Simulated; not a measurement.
# Sc2BSb3: from a guess to a relaxed structure

The task: take a trial cell of Sc2BSb3 to zero force and stress.

Program: an electronic-structure code. Level of theory: DFT PBE, scalar-relativistic, plane waves, PAW. These are calculated values, not measurements.

### 1 Starting point

The structure is hexagonal, space group P6/mmm (No. 191). The conventional cell has a = 4.547 Å, b = 4.547 Å, c = 7.876 Å, α = 90.00°, β = 90.00°, γ = 120.00°. Sc (site symmetry 6mm) is surrounded by 1 B at 1.82 Å. B (site symmetry 6/mmm) is surrounded by 2 Sc at 1.82 Å. Sb (site symmetry -6m2) has 6 Sb at 2.63 Å as nearest neighbours. Sb (site symmetry 6/mmm) has 2 Sc at 2.12 Å as nearest neighbours.

Coordinates:

```cif
data_structure
_symmetry_space_group_name_H-M 'P6/mmm'
_symmetry_Int_Tables_number 191
_cell_length_a 4.5475
_cell_length_b 4.5475
_cell_length_c 7.8759
_cell_angle_alpha 90.000
_cell_angle_beta 90.000
_cell_angle_gamma 120.000
_cell_volume 141.05
loop_
_atom_site_label
_atom_site_type_symbol
_atom_site_symmetry_multiplicity
_atom_site_Wyckoff_symbol
_atom_site_fract_x
_atom_site_fract_y
_atom_site_fract_z
_atom_site_occupancy
Sc1 Sc 2 e 0.00000 0.00000 0.76938 1
B1 B 1 a 0.00000 0.00000 0.00000 1
Sb1 Sb 2 d 0.33333 0.66667 0.50000 1
Sb2 Sb 1 b 0.00000 0.00000 0.50000 1
```

A structure generator made this guess: random cell by space group and Wyckoff sites (P6/mmm, No. 191). The dimensions are guesses.

### 2 The guess as it stands, on a coarse mesh

input.yaml

```yaml
crystal:
  lattice:
    - [4.54746728, 0.0, 0.0]
    - [-2.27373364, 3.93822219, 0.0]
    - [0.0, 0.0, 7.87586494]
  atoms:
    - { symbol: Sc, position: [0.0, 0.0, 0.76937848] }
    - { symbol: Sc, position: [0.0, 0.0, 0.23062152] }
    - { symbol: B, position: [0.0, 0.0, 0.0] }
    - { symbol: Sb, position: [0.33333333, 0.66666667, 0.5] }
    - { symbol: Sb, position: [0.66666667, 0.33333333, 0.5] }
    - { symbol: Sb, position: [0.0, 0.0, 0.5] }
basis:
  ecutwfc: 420
kpoints:
  mp_grid: { grid: [6, 6, 2] }
hamiltonian:
  xc: pbe
scf:
  occupations: { method: gaussian, width: 0.1 }
  lower_state_search: "off"
output:
  forces: true
  stress: true
  eigenvalues: true
```

Started as:

```bash
$ dft run input.yaml --threads 1 --pin off --max-ram 2560MiB --backend cpu --events-out ev --progress --plain --runs-dir out
```

What it wrote, cut to the lines that bear on the results:

```text
[...]
SCF converged after 8 iterations
Free energy (F): -23860.418475 eV
[...]
E sigma→0 (E₀):  -23860.411893 eV
Entropy (-TS):   -0.013164 eV (-2.194 meV/atom)
Fermi energy:    10.335144 eV
[...]
--- Forces (eV/Å), atoms counted from 1 ---
  atom   1  Sc     0.00000000     0.00000000     9.56112194
  atom   2  Sc     0.00000000     0.00000000    -9.56112194
  atom   3  B     -0.00000000    -0.00000000     0.00000000
  atom   4  Sb     0.00000000    -0.00000000     0.00000000
  atom   5  Sb     0.00000000     0.00000000     0.00000000
  atom   6  Sb    -0.00000000    -0.00000000     0.00000000
[...]
--- Stress (GPa, compression-positive) ---
       49.976259       0.000000       0.000000
        0.000000      49.976259       0.000000
        0.000000       0.000000      77.131622
  P = ⅓ Tr σ = 59.0280 GPa (590.280 kbar)
--- Band table (eV; the first three rows and the last of 14) ---
[...]
```

Run time: 3.1 s. Hardware: 1 thread of Intel Xeon 6975P-C (Granite Rapids), shared host; peak memory 0.47 GiB.

The probe gives pressure 59.0 GPa, largest force 9.56 eV/Å, gap on this mesh none (metal). A cheap, loose relaxation comes first.

(Continued in part 2 of 4.)
